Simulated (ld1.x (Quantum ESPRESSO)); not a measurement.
# A TM potential for copper, from input to tests, part 2 of 2

Do these settings give a usable potential? It is generated, then checked for transferability, scattering, ghosts and hardness.

ld1.x (Quantum ESPRESSO) 7.5; PBE, scalar-relativistic. Earlier steps stand in the parts before.

**3. Configuration tests**

The input, Cu.test.in:

```
 &input
   title='Cu', zed=29., rel=1, dft='PBE', iswitch=2,
   config='[Ar] 3d10 4s0.75 4p0'
 /
 &test
   file_pseudo='Cu.UPF', nconf=8,
   configts(1)='3s2 3p6 3d10 4s0.75 4p0',
   configts(2)='3s2 3p6 3d10 4s1 4p0',
   configts(3)='3s2 3p6 3d10 4s0 4p0',
   configts(4)='3s2 3p6 3d9 4s0 4p0',
   configts(5)='3s2 3p6 3d10 4s0 4p1',
   configts(6)='3s2 3p6 3d8 4s0 4p0',
   configts(7)='3s2 3p6 3d9 4s1 4p0',
   configts(8)='3s2 3p6 3d10 4s0.5 4p0'
 /
```

On the command line:

```console
$ ld1.x < Cu.test.in > Cu.test.out
```

Cu.test.out, the pseudopotential blocks, each with the warnings that came before it:

```text
     ---------------------- Testing the pseudopotential ----------------------

     Cu
     scalar relativistic calculation

     atomic number is 29.00   valence charge is 19.00
     dft =PBE   lsd =0 sic =0 latt =0  beta=0.20 tr2=1.0E-14
     mesh =1199 r(mesh) = 100.25372 xmin = -7.00 dx = 0.01250

     n l     nl             e AE (Ry)        e PS (Ry)    De AE-PS (Ry)
     1 0     3S   1( 2.00)       -8.57597       -8.57601        0.00004
     2 1     3P   1( 6.00)       -5.44844       -5.44846        0.00002
     3 2     3D   1(10.00)       -0.51631       -0.51631        0.00000
     2 0     4S   1( 0.75)       -0.46382       -0.48571        0.02188  !
     3 1     4P   1( 0.00)       -0.14636       -0.14851        0.00215

     eps = 5.2E-16  iter = 19

     Etot =   -3309.601357 Ry,   -1654.800679 Ha,  -45029.420425 eV
     Etotps =  -386.750210 Ry,    -193.375105 Ha,   -5262.004672 eV

     Ekin =     199.842551 Ry,      99.921276 Ha,    2718.996426 eV
     Encl =    -822.469445 Ry,    -411.234722 Ha,  -11190.266871 eV
     Ehrt =     338.152451 Ry,     169.076226 Ha,    4600.798481 eV
     Ecxc =     -42.292254 Ry,     -21.146127 Ha,    -575.415435 eV
     (Ecc =      -3.713433 Ry,      -1.856716 Ha,     -50.523828 eV)
     Epseu=     -59.983513 Ry,     -29.991757 Ha,    -816.117274 eV

     ---------------------- End of pseudopotential test ----------------------

     ---------------------- Testing the pseudopotential ----------------------

     Cu
     scalar relativistic calculation

     atomic number is 29.00   valence charge is 19.00
     dft =PBE   lsd =0 sic =0 latt =0  beta=0.20 tr2=1.0E-14
     mesh =1199 r(mesh) = 100.25372 xmin = -7.00 dx = 0.01250

     n l     nl             e AE (Ry)        e PS (Ry)    De AE-PS (Ry)
     1 0     3S   1( 2.00)       -8.43051       -8.42532       -0.00520  !
     2 1     3P   1( 6.00)       -5.30241       -5.29736       -0.00505  !
     3 2     3D   1(10.00)       -0.37027       -0.36501       -0.00526  !
     2 0     4S   1( 1.00)       -0.33878       -0.35444        0.01566  !
     3 1     4P   1( 0.00)       -0.05121       -0.04863       -0.00258

     eps = 7.1E-15  iter = 22

     Etot =   -3309.701531 Ry,   -1654.850765 Ha,  -45030.783357 eV
     Etotps =  -386.855083 Ry,    -193.427542 Ha,   -5263.431543 eV
     dEtot_ae =      -0.100174 Ry
     dEtot_ps =      -0.104873 Ry,   Delta E=       0.004699 Ry

     Ekin =     199.621313 Ry,      99.810656 Ha,    2715.986322 eV
     Encl =    -825.235631 Ry,    -412.617815 Ha,  -11227.902743 eV
     Ehrt =     341.003448 Ry,     170.501724 Ha,    4639.588267 eV
     Ecxc =     -42.373879 Ry,     -21.186940 Ha,    -576.525999 eV
     (Ecc =      -3.713433 Ry,      -1.856716 Ha,     -50.523828 eV)
     Epseu=     -59.870334 Ry,     -29.935167 Ha,    -814.577389 eV

     ---------------------- End of pseudopotential test ----------------------

     ---------------------- Testing the pseudopotential ----------------------

     Cu
     scalar relativistic calculation

     atomic number is 29.00   valence charge is 19.00
     dft =PBE   lsd =0 sic =0 latt =0  beta=0.20 tr2=1.0E-14
     mesh =1199 r(mesh) = 100.25372 xmin = -7.00 dx = 0.01250

     n l     nl             e AE (Ry)        e PS (Ry)    De AE-PS (Ry)
     1 0     3S   1( 2.00)       -9.06400       -9.08081        0.01681  !
     2 1     3P   1( 6.00)       -5.93825       -5.95435        0.01610  !
     3 2     3D   1(10.00)       -1.00387       -1.02052        0.01665  !
     2 0     4S   1( 0.00)       -0.87409       -0.91557        0.04148  !
     3 1     4P   1( 0.00)       -0.48142       -0.50275        0.02133  !

     eps = 1.0E-15  iter = 13

     Etot =   -3309.102669 Ry,   -1654.551334 Ha,  -45022.635421 eV
     Etotps =  -386.227799 Ry,    -193.113900 Ha,   -5254.896912 eV
     dEtot_ae =       0.498689 Ry
     dEtot_ps =       0.522411 Ry,   Delta E=      -0.023722 Ry

     Ekin =     200.584279 Ry,     100.292139 Ha,    2729.088140 eV
     Encl =    -813.223699 Ry,    -406.611850 Ha,  -11064.472089 eV
     Ehrt =     328.861727 Ry,     164.430864 Ha,    4474.391737 eV
     Ecxc =     -42.026937 Ry,     -21.013469 Ha,    -571.805612 eV
     (Ecc =      -3.713433 Ry,      -1.856716 Ha,     -50.523828 eV)
     Epseu=     -60.423168 Ry,     -30.211584 Ha,    -822.099088 eV

     ---------------------- End of pseudopotential test ----------------------

     ---------------------- Testing the pseudopotential ----------------------

     Cu
     scalar relativistic calculation

     atomic number is 29.00   valence charge is 19.00
     dft =PBE   lsd =0 sic =0 latt =0  beta=0.20 tr2=1.0E-14
     mesh =1199 r(mesh) = 100.25372 xmin = -7.00 dx = 0.01250

     n l     nl             e AE (Ry)        e PS (Ry)    De AE-PS (Ry)
     1 0     3S   1( 2.00)      -10.31083      -10.33753        0.02670  !
     2 1     3P   1( 6.00)       -7.17487       -7.20129        0.02641  !
     3 2     3D   1( 9.00)       -2.17762       -2.19992        0.02230  !
     2 0     4S   1( 0.00)       -1.64243       -1.70935        0.06692  !
     3 1     4P   1( 0.00)       -1.12816       -1.16636        0.03820  !

     eps = 6.6E-15  iter = 15

     Etot =   -3307.534761 Ry,   -1653.767381 Ha,  -45001.302955 eV
     Etotps =  -384.639678 Ry,    -192.319839 Ha,   -5233.289418 eV
     dEtot_ae =       2.066596 Ry
     dEtot_ps =       2.110532 Ry,   Delta E=      -0.043936 Ry

     Ekin =     197.648499 Ry,      98.824250 Ha,    2689.144829 eV
     Encl =    -788.594377 Ry,    -394.297189 Ha,  -10729.373097 eV
     Ehrt =     307.361276 Ry,     153.680638 Ha,    4181.863198 eV
     Ecxc =     -40.921176 Ry,     -20.460588 Ha,    -556.760959 eV
     (Ecc =      -3.713433 Ry,      -1.856716 Ha,     -50.523828 eV)
     Epseu=     -60.133900 Ry,     -30.066950 Ha,    -818.163389 eV

     ---------------------- End of pseudopotential test ----------------------

     ---------------------- Testing the pseudopotential ----------------------

     Cu
     scalar relativistic calculation

     atomic number is 29.00   valence charge is 19.00
     dft =PBE   lsd =0 sic =0 latt =0  beta=0.20 tr2=1.0E-14
     mesh =1199 r(mesh) = 100.25372 xmin = -7.00 dx = 0.01250

     n l     nl             e AE (Ry)        e PS (Ry)    De AE-PS (Ry)
     1 0     3S   1( 2.00)       -8.58689       -8.58858        0.00169
     2 1     3P   1( 6.00)       -5.46003       -5.46129        0.00125
     3 2     3D   1(10.00)       -0.52571       -0.52692        0.00121
     2 0     4S   1( 0.00)       -0.44612       -0.46747        0.02135  !
     3 1     4P   1( 1.00)       -0.12603       -0.12307       -0.00297

     eps = 4.5E-15  iter = 17

     Etot =   -3309.397502 Ry,   -1654.698751 Ha,  -45026.646835 eV
     Etotps =  -386.529432 Ry,    -193.264716 Ha,   -5259.000833 eV
     dEtot_ae =       0.203855 Ry
     dEtot_ps =       0.220778 Ry,   Delta E=      -0.016923 Ry

     Ekin =     200.506811 Ry,     100.253406 Ha,    2728.034143 eV
     Encl =    -822.413988 Ry,    -411.206994 Ha,  -11189.512334 eV
     Ehrt =     337.958142 Ry,     168.979071 Ha,    4598.154773 eV
     Ecxc =     -42.265967 Ry,     -21.132984 Ha,    -575.057778 eV
     (Ecc =      -3.713433 Ry,      -1.856716 Ha,     -50.523828 eV)
     Epseu=     -60.314431 Ry,     -30.157215 Ha,    -820.619638 eV

     ---------------------- End of pseudopotential test ----------------------

     BEWARE! Errors in PS-KS equations
     ---------------------- Testing the pseudopotential ----------------------

     Cu
     scalar relativistic calculation

     atomic number is 29.00   valence charge is 19.00
     dft =PBE   lsd =0 sic =0 latt =0  beta=0.20 tr2=1.0E-14
     mesh =1199 r(mesh) = 100.25372 xmin = -7.00 dx = 0.01250

     n l     nl             e AE (Ry)        e PS (Ry)    De AE-PS (Ry)
     1 0     3S   1( 2.00)      -11.81043      -11.84266        0.03223  !
     2 1     3P   1( 6.00)       -8.65850       -8.69111        0.03261  !
     3 2     3D   1( 8.00)       -3.59499       -3.61098        0.01599  !
     2 0     4S   1( 0.00)       -2.53770       -2.63634        0.09864  !
     3 1     4P   1( 0.00)       -1.91536       -1.97240        0.05704  !

     eps = 1.1E-16  iter = 15

     Etot =   -3304.666857 Ry,   -1652.333428 Ha,  -44962.283127 eV
     Etotps =  -381.751003 Ry,    -190.875502 Ha,   -5193.986997 eV
     dEtot_ae =       4.934500 Ry
     dEtot_ps =       4.999207 Ry,   Delta E=      -0.064707 Ry

     Ekin =     192.577190 Ry,      96.288595 Ha,    2620.146145 eV
     Encl =    -758.611459 Ry,    -379.305730 Ha,  -10321.434713 eV
     Ehrt =     283.002176 Ry,     141.501088 Ha,    3850.440765 eV
     Ecxc =     -39.485371 Ry,     -19.742686 Ha,    -537.225843 eV
     (Ecc =      -3.713433 Ry,      -1.856716 Ha,     -50.523828 eV)
     Epseu=     -59.233539 Ry,     -29.616769 Ha,    -805.913352 eV

     ---------------------- End of pseudopotential test ----------------------

     ---------------------- Testing the pseudopotential ----------------------

     Cu
     scalar relativistic calculation

     atomic number is 29.00   valence charge is 19.00
     dft =PBE   lsd =0 sic =0 latt =0  beta=0.20 tr2=1.0E-14
     mesh =1199 r(mesh) = 100.25372 xmin = -7.00 dx = 0.01250

     n l     nl             e AE (Ry)        e PS (Ry)    De AE-PS (Ry)
     1 0     3S   1( 2.00)       -9.50984       -9.50942       -0.00043
     2 1     3P   1( 6.00)       -6.37323       -6.37375        0.00052
     3 2     3D   1( 9.00)       -1.38593       -1.38298       -0.00295
     2 0     4S   1( 1.00)       -0.99920       -1.03693        0.03773  !
     3 1     4P   1( 0.00)       -0.56486       -0.57527        0.01041  !

     eps = 1.3E-15  iter = 27

     Etot =   -3308.850568 Ry,   -1654.425284 Ha,  -45019.205425 eV
     Etotps =  -386.007360 Ry,    -193.003680 Ha,   -5251.897684 eV
     dEtot_ae =       0.750789 Ry
     dEtot_ps =       0.742850 Ry,   Delta E=       0.007939 Ry

     Ekin =     197.016580 Ry,      98.508290 Ha,    2680.547122 eV
     Encl =    -803.916997 Ry,    -401.958499 Ha,  -10937.847962 eV
     Ehrt =     321.763759 Ry,     160.881880 Ha,    4377.818966 eV
     Ecxc =     -41.409234 Ry,     -20.704617 Ha,    -563.401335 eV
     (Ecc =      -3.713433 Ry,      -1.856716 Ha,     -50.523828 eV)
     Epseu=     -59.461467 Ry,     -29.730734 Ha,    -809.014475 eV

     ---------------------- End of pseudopotential test ----------------------

     ---------------------- Testing the pseudopotential ----------------------

     Cu
     scalar relativistic calculation

     atomic number is 29.00   valence charge is 19.00
     dft =PBE   lsd =0 sic =0 latt =0  beta=0.20 tr2=1.0E-14
     mesh =1199 r(mesh) = 100.25372 xmin = -7.00 dx = 0.01250

     n l     nl             e AE (Ry)        e PS (Ry)    De AE-PS (Ry)
     1 0     3S   1( 2.00)       -8.73050       -8.73600        0.00549  !
     2 1     3P   1( 6.00)       -5.60357       -5.60884        0.00527  !
     3 2     3D   1(10.00)       -0.67108       -0.67652        0.00544  !
     2 0     4S   1( 0.50)       -0.59517       -0.62345        0.02829  !
     3 1     4P   1( 0.00)       -0.25132       -0.25893        0.00762  !

     eps = 2.6E-15  iter = 20

     Etot =   -3309.469123 Ry,   -1654.734561 Ha,  -45027.621283 eV
     Etotps =  -386.611692 Ry,    -193.305846 Ha,   -5260.120036 eV
     dEtot_ae =       0.132234 Ry
     dEtot_ps =       0.138518 Ry,   Delta E=      -0.006284 Ry

     Ekin =     200.078260 Ry,     100.039130 Ha,    2722.203408 eV
     Encl =    -819.536378 Ry,    -409.768189 Ha,  -11150.360463 eV
     Ehrt =     335.166621 Ry,     167.583311 Ha,    4560.174195 eV
     Ecxc =     -42.206599 Ry,     -21.103299 Ha,    -574.250028 eV
     (Ecc =      -3.713433 Ry,      -1.856716 Ha,     -50.523828 eV)
     Epseu=     -60.113597 Ry,     -30.056798 Ha,    -817.887147 eV

     ---------------------- End of pseudopotential test ----------------------
```

1 test gave no usable energy difference (3s2 3p6 3d8 4s0 4p0).

Excitation and ionisation energies from 3s2 3p6 3d10 4s0.75 4p0, with the error of the potential.

```tsv
valence configuration	charge	ΔE all-electron (eV)	error AE − PS (meV)
3s2 3p6 3d10 4s1 4p0	0	-1.363	+64
3s2 3p6 3d10 4s0 4p0	+1	6.785	-323
3s2 3p6 3d9 4s0 4p0	+2	28.117	-598
3s2 3p6 3d10 4s0 4p1	0	2.774	-230
3s2 3p6 3d9 4s1 4p0	+1	10.215	+108
3s2 3p6 3d10 4s0.5 4p0	+0.5	1.799	-85
```

**4. Does it scatter like the atom?**

Taken from the files of the generation run. The phase is arctan(r·u′/u) with u = r·R, unwrapped, with energies in Ry. A pole is an energy at which the radial function vanishes at the test radius. The pseudo phase is shifted by a multiple of π to meet the all-electron one at the reference energy. Levels narrower than the energy grid can be missing from the poles. The last column is the largest difference on the grid between −1 and +1 Ry.

| channel | radius (bohr) | reference (Ry) | poles AE | poles PS | window around the reference with phases within 0.05 rad (Ry) | largest difference near zero (rad) |
| --- | --- | --- | --- | --- | --- | --- |
| s | 1.69 | -8.58 | -8.45 | -8.45 | below -0.7 | 0.207 |
| p | 1.69 | -5.45 | -5.23 | -5.23 | below 1.2 | 0.036 |
| d | 1.69 | -0.52 | 0.11 | 0.12 | below 3.0 | 0.008 |

Phases (rad) along the scan:

| E (Ry) | s AE | s PS | d AE | d PS |
| --- | --- | --- | --- | --- |
| -11.00 | 1.362 | 1.362 | 1.396 | 1.396 |
| -10.52 | 1.351 | 1.351 | 1.392 | 1.392 |
| -10.04 | 1.336 | 1.336 | 1.388 | 1.388 |
| -9.56 | 1.310 | 1.310 | 1.383 | 1.383 |
| -9.08 | 1.234 | 1.233 | 1.379 | 1.379 |
| -8.60 | -1.250 | -1.250 | 1.373 | 1.374 |
| -8.12 | -1.702 | -1.703 | 1.368 | 1.368 |
| -7.64 | -1.751 | -1.752 | 1.362 | 1.362 |
| -7.16 | -1.775 | -1.776 | 1.355 | 1.355 |
| -6.68 | -1.793 | -1.794 | 1.347 | 1.348 |
| -6.20 | -1.809 | -1.809 | 1.339 | 1.339 |
| -5.72 | -1.824 | -1.825 | 1.330 | 1.330 |
| -5.24 | -1.840 | -1.842 | 1.319 | 1.319 |
| -4.76 | -1.858 | -1.860 | 1.306 | 1.307 |
| -4.28 | -1.878 | -1.881 | 1.291 | 1.292 |
| -3.80 | -1.902 | -1.905 | 1.272 | 1.273 |
| -3.32 | -1.929 | -1.934 | 1.249 | 1.250 |
| -2.84 | -1.963 | -1.970 | 1.218 | 1.219 |
| -2.36 | -2.005 | -2.015 | 1.172 | 1.174 |
| -1.88 | -2.060 | -2.074 | 1.097 | 1.099 |
| -1.40 | -2.132 | -2.155 | 0.936 | 0.940 |
| -0.92 | -2.234 | -2.272 | 0.367 | 0.372 |
| -0.44 | -2.384 | -2.449 | -1.101 | -1.100 |
| 0.04 | -2.611 | -2.726 | -1.542 | -1.539 |
| 0.52 | -2.951 | -3.132 | -1.690 | -1.685 |
| 1.00 | -3.379 | -3.585 | -1.776 | -1.768 |
| 1.48 | -3.769 | -3.941 | -1.844 | -1.832 |
| 1.96 | -4.047 | -4.173 | -1.911 | -1.893 |
| 2.44 | -4.228 | -4.323 | -1.986 | -1.958 |
| 2.92 | -4.350 | -4.425 | -2.081 | -2.036 |
| 3.40 | -4.435 | -4.497 | -2.214 | -2.139 |
| 3.88 | -4.498 | -4.551 | -2.415 | -2.283 |
| 4.36 | -4.546 | -4.594 | -2.734 | -2.498 |
| 4.84 | -4.585 | -4.629 | -3.190 | -2.821 |

**5. Cutoff and ghost test in a Bessel basis**

This step uses the generator's waves and projectors in a separate script. Basis: spherical Bessel functions vanishing at 20 bohr, q² up to the cutoff; potential fixed at the reference.

All-electron valence levels (Ry): 3p -5.4484, 4p -0.1464, 3d -0.5163, 3s -8.5760, 4s -0.4638. The lowest levels of each channel (Ry) by cutoff; the last column sums, over occupied levels, occupation times the distance from the level at 400 Ry. A positive value at high cutoff is not a bound level.

| cutoff (Ry) | p #1 | p #2 | d #1 | s #1 | s #2 | f #1 | Σ f·Δε (mRy) |
| --- | --- | --- | --- | --- | --- | --- | --- |
| 8 | -1.3418 | -0.0587 | 0.0176 | -6.9523 | -0.3421 | 0.0754 | 33334.0 |
| 15 | -2.8092 | -0.0908 | 0.0172 | -8.0728 | -0.4334 | 0.0754 | 22216.6 |
| 25 | -4.1537 | -0.1163 | 0.0167 | -8.2804 | -0.4719 | 0.0754 | 13700.4 |
| 40 | -5.0483 | -0.1358 | 0.0138 | -8.3419 | -0.4748 | 0.0754 | 8178.5 |
| 55 | -5.3514 | -0.1445 | -0.1301 | -8.4701 | -0.4787 | 0.0754 | 4661.7 |
| 70 | -5.4295 | -0.1474 | -0.3891 | -8.5406 | -0.4827 | 0.0754 | 1458.9 |
| 100 | -5.4477 | -0.1484 | -0.5105 | -8.5639 | -0.4852 | 0.0754 | 87.5 |
| 140 | -5.4480 | -0.1484 | -0.5159 | -8.5689 | -0.4853 | 0.0754 | 21.1 |
| 180 | -5.4484 | -0.1485 | -0.5161 | -8.5749 | -0.4856 | 0.0754 | 4.9 |
| 200 | -5.4485 | -0.1485 | -0.5162 | -8.5756 | -0.4857 | 0.0754 | 1.8 |
| 230 | -5.4485 | -0.1485 | -0.5163 | -8.5756 | -0.4857 | 0.0754 | 0.8 |
| 300 | -5.4485 | -0.1485 | -0.5163 | -8.5759 | -0.4857 | 0.0754 | 0.1 |
| 400 | -5.4485 | -0.1485 | -0.5163 | -8.5760 | -0.4857 | 0.0754 | 0.0 |

The sum stays within 10 mRy from 180 Ry and within 1 mRy from 230 Ry. The sum leaves out empty levels, which can need more. Ghost test: no level below the all-electron spectrum of its channel (p, d, s, f tested).

**6. What came out**

What follows sums up all 2 parts.

| quantity | value |
| --- | --- |
| cutoffs for 10 and 1 mRy, occupied levels | 180 Ry and 230 Ry |
| bound ghosts | none found |
| largest miss of a reference level | 298 meV (4s) |
| largest test error (AE − PS) | -598 meV, for 3s2 3p6 3d9 4s0 4p0 (1 test unsolved) |
| largest phase difference near zero energy, channels read | 0.207 rad |

Already in the reference configuration the 4s level is off by 298 meV; it has no partial wave or projector of its own. The worst unpolarised test, 3s2 3p6 3d9 4s0 4p0, is off by 598 meV on 28.1 eV; by total energies transferability rates as poor. Of the tests 1 gave no usable energy difference, which is a warning in itself. By its cutoff, 180 Ry for the looser tolerance, it is very hard. The slowest occupied level is 3s: taken alone it needs 200 Ry to come within 1 mRy, against 120 Ry for 3d. It is free of bound ghosts as far as tested. Of the channels read, s scatters worst near zero energy, by up to 0.21 rad. These are tests on the free atom; a crystal test is still owed.

Run time: the calculation behind this needed 1.6 s of wall time on one thread (processor not recorded).
